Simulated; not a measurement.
# MnGa35N36 defect cell: relaxing the atoms

The task, for MnGa35N36 defect cell: one run (relaxing the atoms).

Computed with an electronic-structure code (DFT PBE, scalar-relativistic, plane waves, PAW, unless a step's input says otherwise).

### 1 Starting point

It takes space group P3m1 (No. 156, trigonal). The conventional cell has a = 9.567 Å, b = 9.567 Å, c = 10.370 Å, α = 90.00°, β = 90.00°, γ = 120.00°. Around Mn (site symmetry 3m) lie 4 N at 1.95 Å. N (site symmetry m) is surrounded by 1 Mn at 1.95 Å and 3 Ga at 1.95 Å. N (site symmetry 3m) has 3 Ga at 1.95 Å and 1 Mn at 1.95 Å as nearest neighbours. Ga (site symmetry m) is surrounded by 4 N at 1.95 Å. Ga (site symmetry 1) has 4 N at 1.95 Å as nearest neighbours. N (site symmetry 3m) is surrounded by 4 Ga at 1.95 Å. Around N (site symmetry m) lie 4 Ga at 1.95 Å. Only part of the 28 independent sites is listed.

Coordinates:

```
Mn N Ga
1.0
     9.56700    0.00000    0.00000
    -4.78350    8.28527    0.00000
     0.00000    0.00000   10.37000
Mn N Ga
1 36 35
Direct
  0.11111 0.22222 0.00000
  0.22222 0.11111 0.93850
  0.22222 0.44444 0.93850
  0.88889 0.11111 0.93850
  0.11111 0.22222 0.18850
  0.11111 0.22222 0.68850
  0.55556 0.44444 0.93850
  0.88889 0.44444 0.93850
  0.88889 0.77778 0.93850
  0.11111 0.55556 0.18850
  0.11111 0.88889 0.18850
  0.44444 0.22222 0.18850
  0.44444 0.55556 0.18850
  0.77778 0.22222 0.18850
  0.77778 0.88889 0.18850
  0.11111 0.55556 0.68850
  0.11111 0.88889 0.68850
  0.44444 0.22222 0.68850
  0.44444 0.55556 0.68850
  0.77778 0.22222 0.68850
  0.77778 0.88889 0.68850
  0.22222 0.11111 0.43850
  0.22222 0.44444 0.43850
  0.88889 0.11111 0.43850
  0.22222 0.77778 0.93850
  0.55556 0.11111 0.93850
  0.55556 0.77778 0.93850
  0.55556 0.44444 0.43850
  0.88889 0.44444 0.43850
  0.88889 0.77778 0.43850
  0.44444 0.88889 0.18850
  0.77778 0.55556 0.18850
  0.44444 0.88889 0.68850
  0.77778 0.55556 0.68850
  0.22222 0.77778 0.43850
  0.55556 0.11111 0.43850
  0.55556 0.77778 0.43850
  0.22222 0.11111 0.25000
  0.22222 0.11111 0.75000
  0.22222 0.44444 0.25000
  0.22222 0.44444 0.75000
  0.88889 0.11111 0.25000
  0.88889 0.11111 0.75000
  0.11111 0.55556 0.00000
  0.11111 0.88889 0.00000
  0.44444 0.22222 0.00000
  0.44444 0.55556 0.00000
  0.77778 0.22222 0.00000
  0.77778 0.88889 0.00000
  0.55556 0.44444 0.25000
  0.55556 0.44444 0.75000
  0.88889 0.44444 0.25000
  0.88889 0.44444 0.75000
  0.88889 0.77778 0.25000
  0.88889 0.77778 0.75000
  0.11111 0.22222 0.50000
  0.22222 0.77778 0.25000
  0.22222 0.77778 0.75000
  0.55556 0.11111 0.25000
  0.55556 0.11111 0.75000
  0.55556 0.77778 0.25000
  0.55556 0.77778 0.75000
  0.44444 0.88889 0.00000
  0.77778 0.55556 0.00000
  0.11111 0.55556 0.50000
  0.11111 0.88889 0.50000
  0.44444 0.22222 0.50000
  0.44444 0.55556 0.50000
  0.77778 0.22222 0.50000
  0.77778 0.88889 0.50000
  0.44444 0.88889 0.50000
  0.77778 0.55556 0.50000
```

### 2 Relaxing the atoms: MnGa35N36 defect cell, total moment held at 4 μB

The input, input.yaml:

```yaml
crystal:
  lattice:
    - [9.567, 0.0, 0.0]
    - [-4.7835, 8.28526504, 0.0]
    - [0.0, 0.0, 10.37]
  atoms:
    - { symbol: Mn, position: [0.11111111, 0.22222222, 0.0], spin: 4.0 }
    - { symbol: "N", position: [0.22222222, 0.11111111, 0.9385] }
    - { symbol: "N", position: [0.22222222, 0.44444444, 0.9385] }
    - { symbol: "N", position: [0.88888889, 0.11111111, 0.9385] }
    - { symbol: "N", position: [0.11111111, 0.22222222, 0.1885] }
    - { symbol: Ga, position: [0.22222222, 0.11111111, 0.25] }
    - { symbol: Ga, position: [0.22222222, 0.11111111, 0.75] }
    - { symbol: Ga, position: [0.22222222, 0.44444444, 0.25] }
    - { symbol: Ga, position: [0.22222222, 0.44444444, 0.75] }
    - { symbol: Ga, position: [0.88888889, 0.11111111, 0.25] }
    - { symbol: Ga, position: [0.88888889, 0.11111111, 0.75] }
    - { symbol: Ga, position: [0.11111111, 0.55555556, 0.0] }
    - { symbol: Ga, position: [0.11111111, 0.88888889, 0.0] }
    - { symbol: Ga, position: [0.44444444, 0.22222222, 0.0] }
    - { symbol: Ga, position: [0.44444444, 0.55555556, 0.0] }
    - { symbol: Ga, position: [0.77777778, 0.22222222, 0.0] }
    - { symbol: Ga, position: [0.77777778, 0.88888889, 0.0] }
    - { symbol: "N", position: [0.11111111, 0.22222222, 0.6885] }
    - { symbol: "N", position: [0.55555556, 0.44444444, 0.9385] }
    - { symbol: "N", position: [0.88888889, 0.44444444, 0.9385] }
    - { symbol: "N", position: [0.88888889, 0.77777778, 0.9385] }
    - { symbol: "N", position: [0.11111111, 0.55555556, 0.1885] }
    - { symbol: "N", position: [0.11111111, 0.88888889, 0.1885] }
    - { symbol: "N", position: [0.44444444, 0.22222222, 0.1885] }
    - { symbol: "N", position: [0.44444444, 0.55555556, 0.1885] }
    - { symbol: "N", position: [0.77777778, 0.22222222, 0.1885] }
    - { symbol: "N", position: [0.77777778, 0.88888889, 0.1885] }
    - { symbol: Ga, position: [0.55555556, 0.44444444, 0.25] }
    - { symbol: Ga, position: [0.55555556, 0.44444444, 0.75] }
    - { symbol: Ga, position: [0.88888889, 0.44444444, 0.25] }
    - { symbol: Ga, position: [0.88888889, 0.44444444, 0.75] }
    - { symbol: Ga, position: [0.88888889, 0.77777778, 0.25] }
    - { symbol: Ga, position: [0.88888889, 0.77777778, 0.75] }
    - { symbol: "N", position: [0.11111111, 0.55555556, 0.6885] }
    - { symbol: "N", position: [0.11111111, 0.88888889, 0.6885] }
    - { symbol: "N", position: [0.44444444, 0.22222222, 0.6885] }
    - { symbol: "N", position: [0.44444444, 0.55555556, 0.6885] }
    - { symbol: "N", position: [0.77777778, 0.22222222, 0.6885] }
    - { symbol: "N", position: [0.77777778, 0.88888889, 0.6885] }
    - { symbol: "N", position: [0.22222222, 0.11111111, 0.4385] }
    - { symbol: "N", position: [0.22222222, 0.44444444, 0.4385] }
    - { symbol: "N", position: [0.88888889, 0.11111111, 0.4385] }
    - { symbol: "N", position: [0.22222222, 0.77777778, 0.9385] }
    - { symbol: "N", position: [0.55555556, 0.11111111, 0.9385] }
    - { symbol: "N", position: [0.55555556, 0.77777778, 0.9385] }
    - { symbol: Ga, position: [0.11111111, 0.22222222, 0.5] }
    - { symbol: Ga, position: [0.22222222, 0.77777778, 0.25] }
    - { symbol: Ga, position: [0.22222222, 0.77777778, 0.75] }
    - { symbol: Ga, position: [0.55555556, 0.11111111, 0.25] }
    - { symbol: Ga, position: [0.55555556, 0.11111111, 0.75] }
    - { symbol: Ga, position: [0.55555556, 0.77777778, 0.25] }
    - { symbol: Ga, position: [0.55555556, 0.77777778, 0.75] }
    - { symbol: Ga, position: [0.44444444, 0.88888889, 0.0] }
    - { symbol: Ga, position: [0.77777778, 0.55555556, 0.0] }
    - { symbol: "N", position: [0.55555556, 0.44444444, 0.4385] }
    - { symbol: "N", position: [0.88888889, 0.44444444, 0.4385] }
    - { symbol: "N", position: [0.88888889, 0.77777778, 0.4385] }
    - { symbol: "N", position: [0.44444444, 0.88888889, 0.1885] }
    - { symbol: "N", position: [0.77777778, 0.55555556, 0.1885] }
    - { symbol: Ga, position: [0.11111111, 0.55555556, 0.5] }
    - { symbol: Ga, position: [0.11111111, 0.88888889, 0.5] }
    - { symbol: Ga, position: [0.44444444, 0.22222222, 0.5] }
    - { symbol: Ga, position: [0.44444444, 0.55555556, 0.5] }
    - { symbol: Ga, position: [0.77777778, 0.22222222, 0.5] }
    - { symbol: Ga, position: [0.77777778, 0.88888889, 0.5] }
    - { symbol: "N", position: [0.44444444, 0.88888889, 0.6885] }
    - { symbol: "N", position: [0.77777778, 0.55555556, 0.6885] }
    - { symbol: "N", position: [0.22222222, 0.77777778, 0.4385] }
    - { symbol: "N", position: [0.55555556, 0.11111111, 0.4385] }
    - { symbol: "N", position: [0.55555556, 0.77777778, 0.4385] }
    - { symbol: Ga, position: [0.44444444, 0.88888889, 0.5] }
    - { symbol: Ga, position: [0.77777778, 0.55555556, 0.5] }
magnetization:
  spin_polarized: true
  initial_magnetization: 4
  spin_locking: { lock_magnetization: hard }
scf:
  occupations: { method: fixed }
output:
  forces: true
  stress: false
  eigenvalues: true
  populations: true
kpoints:
  mp_grid: { grid: [2, 2, 2], shift: [0.5, 0.5, 0.5] }
hamiltonian:
  xc: pbe
relax:
  f_tol: 0.005
  max_steps: 80
```

On the command line:

```console
dft run input.yaml --threads 8 --pin off --max-ram 18432MiB --backend cpu --events-out ev --progress --plain --runs-dir out
```

Standard output, shortened:

```text
Warning: crystal.symmetry: narrowed to the stabiliser of the k-point mesh — unitary ops 6 → 2; excluded 4 operations that carry a point of the 2×2×2 mesh (shift [0.5, 0.5, 0.5]) off the mesh (the run samples exactly the mesh kpoints.mp_grid names, as under crystal.symmetry.detect: false, [...]
Warning: RAYON_NUM_THREADS=8 ignored (pool sized by the plan → 8); use --threads N
[...]
Pseudopotentials: kind: paw
Pseudopotential: Mn, paw, valence charge 15, recommended cutoff 420 eV (normal), Mn.paw
Pseudopotential: N, paw, valence charge 5, recommended cutoff 420 eV (normal), N.paw
Pseudopotential: Ga, paw, valence charge 13, recommended cutoff 420 eV (normal), Ga.paw
Functional definition: PBE
[...]
Crystal: 72 atoms, lattice volume = 821.979 Å³
Basis set: ecut = 420 eV, 16055 PW (Γ), exchange–correlation on 128×128×144 points (8 copies of the dense FFT grid, shifted against one another)
Bands: 399, of which v1, the nominal top of the filled ones, is band 325 counted from 1 (324 counted from 0)
Symmetry: 2 space group operations
k-points: 3 of 8 (time reversal used)
[...]
Starting moments: Σ|m| = 4 μB on 1 of 72 sites
[...]
SCF iter   1: F=—  HF=-150184.477080 eV  |F-HF|=—  |Δ(HF+E_count)|=         —  Δρ=5.75e-2 (↑5.44e-2 ↓5.75e-2)  dr2=1.09e2  dr2_m=2.67e-1  M=4.000 μB ∫|m|=4.423 μB  β_m=0.30  ethr=3.10e-3  ⟨swp⟩=4.0  Hψ=6661  notcnv=0  defer=406
[...]
spin=Collinear: Resta preconditioning applied to the charge; magnetization (m = ρ↑ − ρ↓) channel mixes plain (no charge-response kernel on spin).
[...]
    21      N      5.7373     0.0009
    22      N      5.7377     0.0008
    23      N      5.7377     0.0008
    24      N      5.7368    -0.0002
    25      N      5.7373     0.0009
    26      N      5.7368    -0.0002
    27     Ga     12.2269     0.0011
    28     Ga     12.2271     0.0004
    29     Ga     12.2277     0.0010
    30     Ga     12.2266     0.0003
    31     Ga     12.2269     0.0011
    32     Ga     12.2271     0.0004
    33      N      5.7370     0.0044
    34      N      5.7358     0.0009
    35      N      5.7358     0.0009
    36      N      5.7359     0.0007
    37      N      5.7370     0.0044
    38      N      5.7359     0.0007
    39      N      5.7378     0.0067
    40      N      5.7357     0.0019
    41      N      5.7357     0.0019
    42      N      5.7370     0.0104
    43      N      5.7370     0.0104
    44      N      5.7306    -0.0096
    45     Ga     12.2261     0.0006
    46     Ga     12.2273     0.0002
    47     Ga     12.2257     0.0002
    48     Ga     12.2273     0.0002
    49     Ga     12.2257     0.0002
    50     Ga     12.2273     0.0003
    51     Ga     12.2264     0.0009
    52     Ga     12.2252     0.0009
    53     Ga     12.2276     0.0006
    54      N      5.7362     0.0006
    55      N      5.7366     0.0011
    56      N      5.7362     0.0006
    57      N      5.7363     0.0006
    58      N      5.7364     0.0001
    59     Ga     12.2275     0.0011
    60     Ga     12.2267     0.0010
    61     Ga     12.2267     0.0010
    62     Ga     12.2276     0.0010
    63     Ga     12.2275     0.0011
    64     Ga     12.2276     0.0010
    65      N      5.7363     0.0012
    66      N      5.7363     0.0004
    67      N      5.7365     0.0007
    68      N      5.7365     0.0007
    69      N      5.7361     0.0004
    70     Ga     12.2267     0.0002
    71     Ga     12.2267     0.0001
  spilling = 0.002164 (of n_electrons = 650.000000)
```

Wall time 3.8 min (8 threads of Intel Xeon Platinum 8488C (Sapphire Rapids), shared host); peak memory 8.5 GiB.

Relaxation path:

```csv
step,E - E(step 1) (eV/cell),largest force component (eV/Å)
1,0.0000,0.3386
2,-0.0185,0.1277
3,-0.0220,0.0212
4,-0.0221,0.0040
```

Step 1 is the start.

### 3 Summary of results

| step | energy (eV) | gap on the mesh (eV) | moment (μB/cell) | largest site moment (μB) | time |
| --- | --- | --- | --- | --- | --- |
| 2 | -150158.734 | 0.01 | 4.00 | 3.05 | 3.8 min |

In words: Other magnetic orders or occupations could lie lower; they were not searched in full.
